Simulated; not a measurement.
**Ga2As: a trial structure relaxed**

Aim: relax Ga2As from this start, ThCu2 type (P6/mmm, No. 191), and see where it ends.

Method: DFT PBE, scalar-relativistic, plane waves, PAW.

## (1) The starting structure

It takes space group P6/mmm (No. 191, hexagonal). The conventional cell has a = 4.299 Å, b = 4.299 Å, c = 3.394 Å, α = 90.00°, β = 90.00°, γ = 120.00°. Ga (site symmetry -6m2) is surrounded by 3 Ga at 2.48 Å and 6 As at 3.01 Å. As (site symmetry 6/mmm) is surrounded by 12 Ga at 3.01 Å.

As a file:

```
CELL_PARAMETERS angstrom
4.29854 0.00000 0.00000
-2.14927 3.72264 0.00000
0.00000 0.00000 3.39358
ATOMIC_POSITIONS crystal
Ga 0.33333 0.66667 0.50000
Ga 0.66667 0.33333 0.50000
As 0.00000 0.00000 0.00000
```

## (2) Quick check of gap, pressure and forces

File input.yaml:

```yaml
crystal:
  lattice:
    - [4.2985367714, 0.0, 0.0]
    - [-2.1492683857, 3.7226420431, 0.0]
    - [0.0, 0.0, 3.3935820028]
  atoms:
    - { symbol: Ga, position: [0.3333333333, 0.6666666667, 0.5] }
    - { symbol: Ga, position: [0.6666666667, 0.3333333333, 0.5] }
    - { symbol: As, position: [0.0, 0.0, 0.0] }
basis:
  ecutwfc: 420
kpoints:
  mp_grid: { grid: [6, 6, 6] }
hamiltonian:
  xc: pbe
scf:
  occupations: { method: gaussian, width: 0.1 }
  lower_state_search: "off"
output:
  forces: true
  stress: true
  eigenvalues: true
```

Run with:

```bash
> dft run input.yaml --threads 1 --pin off --max-ram 2560MiB --backend cpu --events-out ev --progress --plain --runs-dir out
```

Standard output:

```text
[... 32 lines left out ...]
SCF 1 converged in 7 iterations: F = -12421.374327 eV  dr2 = 8.37e-9
SCF converged after 7 iterations
Free energy (F): -12421.374327 eV
Harris-Foulkes:  -12421.374327 eV  (|F-HF|=1.91e-8)
Internal energy: -12421.370163 eV  (E = F + TS)
E sigma→0 (E₀):  -12421.372245 eV
Entropy (-TS):   -0.004165 eV (-1.388 meV/atom)
Fermi energy:    11.257159 eV
--- Per-component energies (eV) ---
  E_band       = -257.695724
  E_kinetic    = 334.432053
  E_local      = -5012.819020  (includes V_loc(G=0)·N_el)
  E_nonlocal   = 173.332431
  E_hartree    = 2510.709908
  E_xc         = -219.663357
  E_vxc        = -197.730772  (∫ρ·V_xc dr)
  E_paw        = -5804.566207  (= ΣΔE_a)
  E_vpaw       = -576.322852  (= ΣTr[D̂ρ^β])
  E_aug_tail   = -0.000223  (compensation charges beyond the density's cutoff)
  E_ewald      = -4402.795747
  E_smearing   = -0.004165  (= −TS)
  E_closure    = 0.000000  (closes the sum)
  Σ components = -12421.374327   (vs F -12421.374327, Δ=0.00e0)
--- Forces (eV/Å), atoms counted from 1 ---
  atom   1  Ga     0.00000000    -0.00000000    -0.00000000
  atom   2  Ga     0.00000000     0.00000000     0.00000000
  atom   3  As    -0.00000000     0.00000000     0.00000000
  max |Σ_I F_I| component: 3.70e-17 eV/Å
--- Stress (GPa, compression-positive) ---
        9.909713       0.000000      -0.000000
        0.000000       9.909713       0.000000
       -0.000000       0.000000       2.240737
  P = ⅓ Tr σ = 7.3534 GPa (73.534 kbar)
--- Band table (eV; the first three rows and the last of 28) ---
  k-point 0: bands = ["-24.7238", "-24.7133", "-24.7133", "-24.6934", "-24.6934", "-4.0209", "-3.8821", "-3.8821", "-3.8443", "-3.8443", "-3.7241", "-3.7241", "-3.6459", "-3.6239", "-3.6239", "-2.0498", "5.8274", "9.0393", "9.0393", "10.5014", "10.5053", "10.5053", "11.0824", "15.5659", "18.0430"]
  k-point 1: bands = ["-24.7216", "-24.7140", "-24.7140", "-24.6933", "-24.6933", "-4.0080", "-3.8817", "-3.8817", "-3.8547", "-3.8547", "-3.7207", "-3.7207", "-3.6304", "-3.6304", "-3.6243", "-1.7143", "5.2192", "9.3399", "9.3399", "9.6445", "10.8029", "10.8029", "11.4013", "16.0805", "18.3162"]
  k-point 2: bands = ["-24.7172", "-24.7153", "-24.7153", "-24.6932", "-24.6932", "-3.9823", "-3.8831", "-3.8831", "-3.8734", "-3.8734", "-3.7129", "-3.7129", "-3.6445", "-3.6445", "-3.5811", "-0.7522", "3.3924", "9.7807", "10.1391", "10.1391", "11.5584", "11.5584", "12.3485", "13.5012", "15.8300"]
  k-point 27: bands = ["-24.7161", "-24.7161", "-24.7146", "-24.6928", "-24.6928", "-4.1343", "-3.9989", "-3.9437", "-3.9437", "-3.7865", "-3.7865", "-3.6022", "-3.5809", "-3.5809", "-3.4080", "1.3071", "5.4538", "5.4538", "5.7082", "7.3332", "7.3332", "14.7937", "15.5205", "15.5205", "17.5347"]
```

Run time: 1.2 s. Hardware: 1 thread of Intel Xeon 6975P-C (Granite Rapids), shared host; peak memory 0.37 GiB.

From the probe: pressure 7.4 GPa, largest force 0.00 eV/Å, gap on this mesh none (metal). Stress or forces are large, so a loose relaxation on a coarse mesh comes first.

## (3) A loose first relaxation

Edit input.yaml of step 2 so:

```diff
@@ -22 +22,6 @@
   eigenvalues: true
+relax:
+  adjacent_minimum: "off"
+  f_tol: 0.04
+  max_steps: 70
+  cell: { stress_tol: 0.4 }
```

Run with:

```bash
> dft run input.yaml --threads 1 --pin off --max-ram 2560MiB --backend cpu --events-out ev --progress --plain --runs-dir out
```

Standard output:

```text
Warning: RAYON_NUM_THREADS=1 ignored (pool sized by the plan → 1); use --threads N
Engine: dft, x86_64-unknown-linux-gnu
Pseudopotentials: kind: paw
Pseudopotential: Ga, paw, valence charge 13, recommended cutoff 420 eV (normal), Ga.paw
Pseudopotential: As, paw, valence charge 15, recommended cutoff 420 eV (normal), As.paw
Functional definition: PBE
  parameter kappa = 0.804
  parameter beta = 0.06672455060314922
  exchange = pbe_x(kappa = kappa, mu = beta*pi^2/3)
  correlation = pbe_c(beta = beta)
Crystal: 3 atoms, lattice volume = 54.304 Å³
Basis set: ecut = 420 eV, 1061 PW (Γ), exchange–correlation on 60×60×48 points (8 copies of the dense FFT grid, shifted against one another)
Bands: 25, of which v1, the nominal top of the filled ones, is band 21 counted from 1 (20 counted from 0)
Symmetry: 24 space group operations
Space group: P6/mmm (ITA 191), of the structure as read, at distance tolerance 3.8e-5 Å
k-points: 28 of 216
Non-local potential: Ga, projectors of the file, l = 0: 2, l = 1: 2, l = 2: 3, l = 3: 1
Non-local potential: As, projectors of the file, l = 0: 2, l = 1: 2, l = 2: 3, l = 3: 1
PAW form: soft (Blöchl's): semilocal exchange-correlation on the pseudo side does not see the compensation charge
PAW one-centre angular grid: Ga, 590 points (default); XC on 64 Gauss nodes
PAW one-centre angular grid: As, 590 points (default); XC on 64 Gauss nodes
Initial density: superposition of atomic densities (neutral atoms: chi_scale 0, normalization atom), corrected by the library's trained network
Initial wavefunctions: pseudopotential atomic-orbital guess
Functional: x = pbe(κ = 0.804, μ = 0.2195149727645171), c = pbe(β = 0.06672455060314922)
SCF iter   1: F=—  HF=-12421.374949 eV  |F-HF|=—  |Δ(HF+E_count)|=         —  Δρ=1.97e-3  dr2=2.43e-3  ethr=1.77e-3  ⟨swp⟩=5.4  Hψ=2835  notcnv=0
preconditioner: auto → Resta (q_TF=auto, 2.603 Å⁻¹)  ε∞=4.5  [insulator: Δε(μ)=0.112 eV  Ē_g=14.998 eV  σ=0.100 eV  W_gap=0.51  n_scr=20 (ndim 8)  ℏωp=28.1 eV  f_vac=0.000  D(μ)=0.86/eV (n_scr^D=6)  ε∞_Penn≈4.5]
SCF iter   2: F=—  HF=-12421.374203 eV  |F-HF|=—  |Δ(HF+E_count)|=   7.46e-4  Δρ=1.11e-3  dr2=6.29e-4  ethr=5.92e-6  ⟨swp⟩=2.0  Hψ=1281  notcnv=0
SCF iter   3: F=—  HF=-12421.374328 eV  |F-HF|=—  |Δ(HF+E_count)|=   1.25e-4  Δρ=5.63e-4  dr2=1.53e-4  ethr=1.53e-6  ⟨swp⟩=2.0  Hψ=1116  notcnv=0
SCF iter   4: F=—  HF=-12421.374323 eV  |F-HF|=—  |Δ(HF+E_count)|=   4.97e-6  Δρ=1.74e-4  dr2=1.55e-5  ethr=3.74e-7  ⟨swp⟩=2.0  Hψ=1063  notcnv=0
SCF iter   5: F=—  HF=-12421.374327 eV  |F-HF|=—  |Δ(HF+E_count)|=   3.89e-6  Δρ=3.86e-5  dr2=7.04e-7  ethr=3.79e-8  ⟨swp⟩=2.0  Hψ=1272  notcnv=0
SCF iter   6: F=—  HF=-12421.374327 eV  |F-HF|=—  |Δ(HF+E_count)|=   8.34e-9  Δρ=2.06e-5  dr2=1.13e-7  ethr=2.44e-10  ⟨swp⟩=6.1  Hψ=3281  notcnv=0
SCF iter   7: F=-12421.374327 eV  HF=-12421.374327 eV  |F-HF|=1.91e-8  |Δ(HF+E_count)|=   9.44e-8  Δρ=5.99e-6  dr2=8.37e-9  ethr=2.44e-10  ⟨swp⟩=4.3  Hψ=2597  notcnv=0
SCF 1 converged in 7 iterations: F = -12421.374327 eV  dr2 = 8.37e-9
relax step   1: F+E_penalty+E_count = -12421.37432739 eV  Δ(F+E_penalty+E_count) = +0.000e0 eV  max|allowed force component| = 2.745e-16 eV/Å  Δτ_max = 0.0000 Å  P = +7.353 GPa  Ω = 54.304 Å³  (7 SCF iters, dr2 threshold 1.00e-7 eV, accepted)
Crystal: 3 atoms, lattice volume = 59.082 Å³
Basis set: ecut = 420 eV, 1169 PW (Γ), exchange–correlation on 60×60×48 points (8 copies of the dense FFT grid, shifted against one another)
Initial density: handed on by an earlier stage of this run
Initial wavefunctions: those handed on with the density
iter 1 solved again at ethr=5.45e-5 eV; its pass at ethr=3.10e-3 eV (dr2=2.23e-2 eV) is discarded
SCF iter   1: F=—  HF=-12421.536199 eV  |F-HF|=—  |Δ(HF+E_count)|=         —  Δρ=4.45e-3  dr2=2.26e-2  ethr=5.45e-5  ⟨swp⟩=1.4  Hψ=4103  notcnv=0
preconditioner: auto → Kerker (q_TF=auto, 2.567 Å⁻¹)  [metal: Δε(μ)=0.046 eV  Ē_g=14.601 eV  σ=0.100 eV  W_gap=0.25  n_scr=20 (ndim 8)  ℏωp=26.9 eV  f_vac=0.000  D(μ)=1.29/eV (n_scr^D=8)]
SCF iter   2: F=—  HF=-12421.532270 eV  |F-HF|=—  |Δ(HF+E_count)|=   3.93e-3  Δρ=2.68e-3  dr2=7.85e-3  ethr=5.45e-5  ⟨swp⟩=1.1  Hψ=704  notcnv=0
SCF iter   3: F=—  HF=-12421.530559 eV  |F-HF|=—  |Δ(HF+E_count)|=   1.71e-3  Δρ=5.56e-4  dr2=1.61e-4  ethr=1.91e-5  ⟨swp⟩=2.4  Hψ=1052  notcnv=0
SCF iter   4: F=—  HF=-12421.530494 eV  |F-HF|=—  |Δ(HF+E_count)|=   6.46e-5  Δρ=3.22e-4  dr2=6.88e-5  ethr=3.92e-7  ⟨swp⟩=2.0  Hψ=1276  notcnv=0
SCF iter   5: F=—  HF=-12421.530489 eV  |F-HF|=—  |Δ(HF+E_count)|=   5.44e-6  Δρ=8.79e-5  dr2=6.89e-6  ethr=1.68e-7  ⟨swp⟩=2.0  Hψ=846  notcnv=0
SCF iter   6: F=—  HF=-12421.530489 eV  |F-HF|=—  |Δ(HF+E_count)|=   2.18e-7  Δρ=3.03e-5  dr2=6.68e-7  ethr=1.68e-8  ⟨swp⟩=2.0  Hψ=1172  notcnv=0
SCF iter   7: F=-12421.530488 eV  HF=-12421.530488 eV  |F-HF|=2.61e-7  |Δ(HF+E_count)|=   4.83e-7  Δρ=1.84e-5  dr2=2.41e-7  ethr=7.32e-10  ⟨swp⟩=6.5  Hψ=3539  notcnv=0
SCF 2 converged in 7 iterations: F = -12421.530488 eV  dr2 = 2.41e-7
relax step   2: F+E_penalty+E_count = -12421.53048786 eV  Δ(F+E_penalty+E_count) = -1.562e-1 eV  max|allowed force component| = 2.776e-17 eV/Å  Δτ_max = 0.0000 Å  P = +1.026 GPa  Ω = 59.082 Å³  energy of the carried Pulay correction = -1.378e-3 eV  (7 SCF iters, dr2 threshold 3.00e-7 eV, accepted)
Crystal: 3 atoms, lattice volume = 59.639 Å³
iter 1 solved again at ethr=2.28e-5 eV; its pass at ethr=3.10e-3 eV (dr2=9.35e-3 eV) is discarded
SCF iter   1: F=—  HF=-12421.609522 eV  |F-HF|=—  |Δ(HF+E_count)|=         —  Δρ=3.28e-3  dr2=9.35e-3  ethr=2.28e-5  ⟨swp⟩=2.0  Hψ=4902  notcnv=0
preconditioner: auto → Kerker (q_TF=auto, 2.563 Å⁻¹)  [metal: Δε(μ)=0.091 eV  Ē_g=14.542 eV  σ=0.100 eV  W_gap=0.48  n_scr=20 (ndim 8)  ℏωp=26.8 eV  f_vac=0.000  D(μ)=1.31/eV (n_scr^D=8)]
SCF iter   2: F=—  HF=-12421.608148 eV  |F-HF|=—  |Δ(HF+E_count)|=   1.37e-3  Δρ=2.13e-3  dr2=3.87e-3  ethr=2.28e-5  ⟨swp⟩=1.0  Hψ=700  notcnv=0
SCF iter   3: F=—  HF=-12421.607488 eV  |F-HF|=—  |Δ(HF+E_count)|=   6.60e-4  Δρ=4.61e-4  dr2=1.33e-4  ethr=9.43e-6  ⟨swp⟩=2.9  Hψ=1279  notcnv=0
SCF iter   4: F=—  HF=-12421.607369 eV  |F-HF|=—  |Δ(HF+E_count)|=   1.19e-4  Δρ=2.95e-4  dr2=6.11e-5  ethr=3.23e-7  ⟨swp⟩=3.3  Hψ=1543  notcnv=0
SCF iter   5: F=—  HF=-12421.607347 eV  |F-HF|=—  |Δ(HF+E_count)|=   2.18e-5  Δρ=9.04e-5  dr2=6.08e-6  ethr=1.49e-7  ⟨swp⟩=2.0  Hψ=1241  notcnv=0
SCF iter   6: F=—  HF=-12421.607343 eV  |F-HF|=—  |Δ(HF+E_count)|=   3.92e-6  Δρ=4.46e-5  dr2=1.02e-6  ethr=1.48e-8  ⟨swp⟩=2.0  Hψ=1273  notcnv=0
SCF iter   7: F=-12421.607343 eV  HF=-12421.607343 eV  |F-HF|=8.07e-8  |Δ(HF+E_count)|=   1.08e-7  Δρ=1.72e-5  dr2=2.38e-7  ethr=7.32e-10  ⟨swp⟩=7.1  Hψ=3704  notcnv=0
SCF 3 converged in 7 iterations: F = -12421.607343 eV  dr2 = 2.38e-7
relax step   3: F+E_penalty+E_count = -12421.60734339 eV  Δ(F+E_penalty+E_count) = -7.686e-2 eV  max|allowed force component| = 2.776e-17 eV/Å  Δτ_max = 0.0000 Å  P = -0.154 GPa  Ω = 59.639 Å³  energy of the carried Pulay correction = -1.481e-3 eV  (7 SCF iters, dr2 threshold 3.00e-7 eV, accepted)
Basis set: ecut = 420 eV, 1169 PW (Γ), exchange–correlation on 64×64×48 points (8 copies of the dense FFT grid, shifted against one another)
Initial wavefunctions: pseudopotential atomic-orbital guess (no wavefunctions were taken with the density)
iter 1 solved again at ethr=7.91e-8 eV; its pass at ethr=3.10e-3 eV (dr2=3.24e-5 eV) is discarded
SCF iter   1: F=—  HF=-12421.604773 eV  |F-HF|=—  |Δ(HF+E_count)|=         —  Δρ=1.31e-3  dr2=2.36e-5  ethr=7.91e-8  ⟨swp⟩=2.8  Hψ=4303  notcnv=0
preconditioner: auto → Kerker (q_TF=auto, 2.563 Å⁻¹)  [metal: Δε(μ)=0.077 eV  Ē_g=14.539 eV  σ=0.100 eV  W_gap=0.40  n_scr=20 (ndim 8)  ℏωp=26.8 eV  f_vac=0.000  D(μ)=1.28/eV (n_scr^D=8)]
SCF iter   2: F=—  HF=-12421.607984 eV  |F-HF|=—  |Δ(HF+E_count)|=   3.21e-3  Δρ=6.67e-4  dr2=6.24e-6  ethr=5.75e-8  ⟨swp⟩=1.8  Hψ=731  notcnv=0
SCF iter   3: F=—  HF=-12421.609055 eV  |F-HF|=—  |Δ(HF+E_count)|=   1.07e-3  Δρ=1.27e-5  dr2=2.45e-8  ethr=1.52e-8  ⟨swp⟩=1.9  Hψ=750  notcnv=0
SCF iter   4: F=—  HF=-12421.609060 eV  |F-HF|=—  |Δ(HF+E_count)|=   5.01e-6  Δρ=4.98e-6  dr2=9.31e-9  ethr=4.68e-12  ⟨swp⟩=5.1  Hψ=2984  notcnv=0
SCF iter   5: F=—  HF=-12421.609060 eV  |F-HF|=—  |Δ(HF+E_count)|=   7.11e-9  Δρ=2.00e-6  dr2=2.93e-9  ethr=2.27e-11  ⟨swp⟩=2.3  Hψ=1167  notcnv=0
SCF iter   6: F=-12421.609060 eV  HF=-12421.609060 eV  |F-HF|=6.13e-10  |Δ(HF+E_count)|=   1.68e-9  Δρ=8.92e-7  dr2=8.46e-10  ethr=4.68e-12  ⟨swp⟩=4.0  Hψ=2486  notcnv=0
SCF 4 converged in 6 iterations: F = -12421.609060 eV  dr2 = 8.46e-10
relax step   4: F+E_penalty+E_count = -12421.60905959 eV  Δ(F+E_penalty+E_count) = -1.716e-3 eV  max|allowed force component| = 3.701e-17 eV/Å  Δτ_max = 0.0000 Å  P = -0.124 GPa  Ω = 59.639 Å³  stress off target by 2.55e-1 GPa  SCF on the basis re-selected at this cell (its energy is not comparable with the rows above)  (6 SCF iters)
basis re-selected at this cell: Δ(F+E_penalty+E_count) = -1.716e-3 eV, ΔP = +0.030 GPa vs the last step (what re-selecting the basis moved, of the pressure what is left beyond the Pulay correction that the steps carried, after the strain that the cell walked since its last selection, with what the two solves' SCF thresholds leave and, on support functions, any second-order correction that the steps lacked; it is no measure of the basis error at this ecutwfc). The dense FFT grid was sized anew with the basis: this SCF ran on 32×32×24 points, the steps before it on 30×30×24, so part of this shift can come from that change (see relax.cell in the input reference). This SCF's stress stands 2.55e-1 GPa from its target on what of the cell is left free (relax.cell.stress_tol is 4.00e-1 GPa) and its largest allowed force component is 3.70e-17 eV/Å (relax.f_tol is 4.00e-2 eV/Å): within both
SCF converged after 6 iterations
Free energy (F): -12421.609060 eV
Harris-Foulkes:  -12421.609060 eV  (|F-HF|=6.13e-10)
Internal energy: -12421.602682 eV  (E = F + TS)
E sigma→0 (E₀):  -12421.605871 eV
Entropy (-TS):   -0.006377 eV (-2.126 meV/atom)
Fermi energy:    9.827180 eV
--- Per-component energies (eV) ---
  E_band       = -306.570623
  E_kinetic    = 330.257916
  E_local      = -5186.685034  (includes V_loc(G=0)·N_el)
  E_nonlocal   = 172.777539
  E_hartree    = 2573.926310
  E_xc         = -217.695517
  E_vxc        = -194.950230  (∫ρ·V_xc dr)
  E_paw        = -5804.164088  (= ΣΔE_a)
  E_vpaw       = -575.823594  (= ΣTr[D̂ρ^β])
  E_aug_tail   = -0.000196  (compensation charges beyond the density's cutoff)
  E_ewald      = -4290.019613
  E_smearing   = -0.006377  (= −TS)
  E_closure    = -0.000000  (closes the sum)
  Σ components = -12421.609060   (vs F -12421.609060, Δ=0.00e0)
--- Forces (eV/Å), atoms counted from 1 ---
  atom   1  Ga     0.00000000    -0.00000000    -0.00000000
  atom   2  Ga     0.00000000     0.00000000     0.00000000
  atom   3  As    -0.00000000    -0.00000000     0.00000000
  max |Σ_I F_I| component: 2.78e-17 eV/Å
--- Stress (GPa, compression-positive) ---
       -0.255313       0.000000      -0.000000
       -0.000000      -0.255313       0.000000
       -0.000000       0.000000       0.137896
  P = ⅓ Tr σ = -0.1242 GPa (-1.242 kbar)
--- Band table (eV; the first three rows and the last of 28) ---
  k-point 0: bands = ["-25.9206", "-25.9126", "-25.9126", "-25.9092", "-25.9092", "-5.2134", "-5.1041", "-5.1041", "-5.0658", "-5.0658", "-4.9944", "-4.9944", "-4.9892", "-4.9335", "-4.9335", "-2.7206", "4.0600", "7.4947", "7.4947", "8.3708", "8.9379", "8.9379", "10.6724", "15.3776", "16.8610"]
  k-point 1: bands = ["-25.9173", "-25.9136", "-25.9136", "-25.9091", "-25.9091", "-5.1933", "-5.1036", "-5.1036", "-5.0789", "-5.0789", "-4.9917", "-4.9917", "-4.9602", "-4.9417", "-4.9417", "-2.3686", "3.9515", "7.8276", "7.8276", "8.7202", "8.8949", "9.2793", "9.2793", "14.6351", "17.2832"]
  k-point 2: bands = ["-25.9154", "-25.9154", "-25.9108", "-25.9090", "-25.9090", "-5.1536", "-5.1103", "-5.1103", "-5.0972", "-5.0972", "-4.9853", "-4.9853", "-4.9589", "-4.9589", "-4.9020", "-1.3739", "2.9112", "7.9923", "8.7261", "8.7261", "9.7585", "10.1697", "10.1697", "11.6823", "14.4961"]
  k-point 27: bands = ["-25.9164", "-25.9164", "-25.9087", "-25.9087", "-25.9073", "-5.2593", "-5.1850", "-5.1338", "-5.1338", "-5.0538", "-5.0538", "-4.9386", "-4.8921", "-4.8921", "-4.7988", "0.2859", "4.7183", "4.7183", "4.9856", "6.4959", "6.4959", "12.8668", "13.3292", "13.3292", "15.3048"]
--- Relaxed structure (3 steps of the walk, 3 accepted, 1 SCFs on fresh bases) ---
  F+E_penalty+E_count = -12421.60905959 eV   max|allowed force component| = 3.701e-17 eV/Å   (the final SCF, on the basis selected at the relaxed cell)
  cell:  # Å, volume = 59.6388 Å³
    - [4.589484178289445, 4.663834102839905e-33, 0.0]
    - [-2.2947420891447226, 3.974609888665409, 2.14205370823819e-18]
    - [0.0, 1.9527085411686763e-18, 3.2694172679633584]
  atoms:
    - { symbol: Ga, position: [0.3333333333333333, 0.6666666666666666, 0.49999999999999994] }
    - { symbol: Ga, position: [0.6666666666666666, 0.3333333333333333, 0.49999999999999994] }
    - { symbol: As, position: [2.024991499319842e-34, -2.098164635520674e-34, 0.0] }
```

Run time: 5.9 s. Hardware: 1 thread of Intel Xeon 6975P-C (Granite Rapids), shared host; peak memory 0.39 GiB.

The steps of the relaxation:

| step | energy from step 1 (eV/cell) | largest force component (eV/Å) | pressure (GPa) | volume (Å³) |
| --- | --- | --- | --- | --- |
| 1 | 0.0000 | 0.0000 | 7.35 | 54.30 |
| 2 | -0.1562 | 0.0000 | 1.03 | 59.08 |
| 3 | -0.2330 | 0.0000 | -0.15 | 59.64 |
| 4 | -0.2347 | 0.0000 | -0.12 | 59.64 |

Step 1 is the start. Step 4 repeats the geometry before it on a plane-wave basis chosen anew for that cell, so its energy need not be comparable with the rows above.

|  | before | after | change |
| --- | --- | --- | --- |
| a (Å) | 4.299 | 4.589 | +6.8 % |
| b (Å) | 4.299 | 4.589 | +6.8 % |
| c (Å) | 3.394 | 3.269 | -3.7 % |
| volume (Å³/atom) | 18.10 | 19.88 | +9.8 % |
| shortest distance (Å) | 2.482 | 2.650 | +6.8 % |
| space group (0.01 Å) | P6/mmm | P6/mmm | same |

Forces and stress were held to the start's 24 operations: a distortion of lower symmetry was not tested.

(Part 1 of 2 ends here.)
